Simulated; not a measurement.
# CHClInNO (SMILES O=C=[N][InH][Cl]) at RPA@PBE0/def2-SVP (core potential)

What is the vertical singlet–triplet gap of CHClInNO at RPA@PBE0/def2-SVP (core potential)? 

The calculation is run with an electronic-structure code.

147 further runs of the same task are left out: 6 that didn't finish, 141 set aside as unsound or not needed. Runs told in other sessions of the task aren't counted.

### Step 1. The system as given

The species is CHClInNO (6 atoms), meant as a singlet with charge 0. As SMILES, `O=C=[N][InH][Cl]`. Geometry: relaxed at PBE0-D4/def2-TZVP. This is one conformer, not always the lowest.

Bond lengths: O1–C2 1.166 Å, C2–N3 1.205 Å, N3–In4 2.019 Å, In4–Cl5 2.315 Å, In4–H6 1.687 Å. Angles: O1–C2–N3 176.3°, C2–N3–In4 136.4°, N3–In4–Cl5 111.3°, N3–In4–H6 123.4°, Cl5–In4–H6 125.3°.

### Step 2. A single-point energy at RPA@PBE0/def2-SVP (core potential)

run.yaml reads:

```yaml
crystal:
  periodic: [false, false, false]
  atoms:
    - symbol: O
      position_ang: [1.628000, -2.320400, 0.058100]
    - symbol: C
      position_ang: [0.896600, -1.470900, 0.379300]
    - symbol: N
      position_ang: [0.136700, -0.626900, 0.782100]
    - symbol: In
      position_ang: [-0.744200, 1.027900, 0.031300]
    - symbol: Cl
      position_ang: [-0.127000, 1.382000, -2.172000]
    - symbol: H
      position_ang: [-1.790100, 2.008300, 0.921200]
basis:
  gaussian:
    orbitals: def2-SVP
hamiltonian:
  xc: pbe0
correlation:
  method: rpa
  frozen_orbitals: {C: 1, Cl: 5, H: 0, In: 4, "N": 1, O: 1}
accuracy: high
```

The run is started by

```sh
$ dft run run.yaml --threads 1 --pin off --max-ram 3480MiB --events-out events.jsonl --progress --plain --runs-dir runs
```

The program printed:

```text
Warning: RAYON_NUM_THREADS=1 ignored (pool sized by the plan → 1); use --threads N
Functional definition: PBE0
  name "PBE0"
  parameter a = 0.25
  parameter kappa = 0.804
  parameter beta = 0.06672455060314922
  exchange = (1 - a)*pbe_x(kappa = kappa, mu = beta*pi^2/3) + a*exact_x
  correlation = pbe_c(beta = beta)
2019 factors; integrals over basis functions are off by at most 7.1e-9 eV
mean field evaluation 1: about -22266.1917 eV, gradient 5.1e1 eV
mean field evaluation 2: about -22266.3809 eV, gradient 5.1e1 eV
mean field evaluation 4: about -22271.6225 eV, gradient 6.3e0 eV
mean field evaluation 8: about -22271.7263 eV, gradient 4.1e-1 eV
mean field evaluation 16: about -22271.7367 eV, gradient 1.0e-4 eV
mean field -22271.73672995 eV, -818.4712285003 hartree, gradient 6.5e-8 eV, S^2 0.000000; 0 other end points of the search recorded, 0 dependent functions left out
12 core orbitals not correlated: weight in the atoms' cores, before any rotation towards them, 1.000 or more for the frozen orbitals, at most 0.000 for the correlated occupied ones
reference -22211.00689846 eV, -816.2394483573 hartree; 18, 18 occupied and 61, 61 virtual orbitals, 2019 factors
Total energy: -22236.30153233 eV, -817.1690090064 hartree
```

It took 20 s on 1 thread of Arm Neoverse V1, shared host; peak memory 0.41 GiB.

### Step 3. The triplet

run.yaml reads:

```yaml
crystal:
  periodic: [false, false, false]
  atoms:
    - {symbol: O, position_ang: [1.628000, -2.320400, 0.058100]}
    - {symbol: C, position_ang: [0.896600, -1.470900, 0.379300]}
    - {symbol: "N", position_ang: [0.136700, -0.626900, 0.782100]}
    - {symbol: In, position_ang: [-0.744200, 1.027900, 0.031300]}
    - {symbol: Cl, position_ang: [-0.127000, 1.382000, -2.172000]}
    - {symbol: H, position_ang: [-1.790100, 2.008300, 0.921200]}
basis:
  gaussian: {orbitals: def2-SVP}
magnetization: {spin_polarized: true, initial_magnetization: 2}
hamiltonian: {xc: pbe0}
correlation: {method: rpa, frozen_orbitals: {C: 1, Cl: 5, H: 0, In: 4, "N": 1, O: 1}}
accuracy: high
```

The run is started by

```sh
$ dft run run.yaml --threads 1 --pin off --max-ram 3480MiB --events-out events.jsonl --progress --plain --runs-dir runs
```

The program printed:

```text
Warning: RAYON_NUM_THREADS=1 ignored (pool sized by the plan → 1); use --threads N
[... 7 set-up lines as earlier in the session ...]
2019 factors; integrals over basis functions are off by at most 7.1e-9 eV
mean field evaluation 1: about -22258.1315 eV, gradient 3.9e1 eV
mean field evaluation 2: about -22258.3423 eV, gradient 3.9e1 eV
mean field evaluation 4: about -22264.6711 eV, gradient 1.1e1 eV
mean field evaluation 8: about -22266.2000 eV, gradient 2.1e0 eV
mean field evaluation 16: about -22266.2567 eV, gradient 3.3e-1 eV
mean field evaluation 32: about -22266.2705 eV, gradient 7.7e-2 eV
mean field evaluation 64: about -22266.3780 eV, gradient 1.0e-1 eV
mean field evaluation 96: about -22266.3854 eV, gradient 1.2e-1 eV
mean field evaluation 128: about -22266.3821 eV, gradient 3.9e-1 eV
mean field evaluation 160: about -22265.6322 eV, gradient 2.9e0 eV
mean field evaluation 192: about -22266.3771 eV, gradient 3.2e-1 eV
mean field -22266.38642104 eV, -818.2746082743 hartree, gradient 1.9e-8 eV, S^2 2.012816; 10 other end points of the search recorded, 0 dependent functions left out
12 core orbitals not correlated: weight in the atoms' cores, before any rotation towards them, 1.000 or more for the frozen orbitals, at most 0.000 for the correlated occupied ones
reference -22204.68697301 eV, -816.0071953808 hartree; 19, 17 occupied and 60, 62 virtual orbitals, 2019 factors
Total energy: -22230.97215365 eV, -816.9731579526 hartree
```

Wall time 2.7 min (1 thread of Arm Neoverse V1, shared host); peak memory 0.72 GiB.

### Step 4. What came out

At RPA@PBE0/def2-SVP (core potential), 12 core orbitals frozen:

| quantity | value |
| --- | --- |
| singlet: total energy | -817.16901 Eh |
| singlet: RPA correlation energy (valence) | -929.6 mEh |
| triplet: total energy | -816.97316 Eh |
| triplet: RPA correlation energy (valence) | -966.0 mEh |
| triplet: ⟨S²⟩ of the reference determinant | 2.013 |
| vertical energy of the triplet above the singlet | 5.329 eV |

At this shape the triplet lies 5.33 eV (123 kcal/mol) above the singlet.
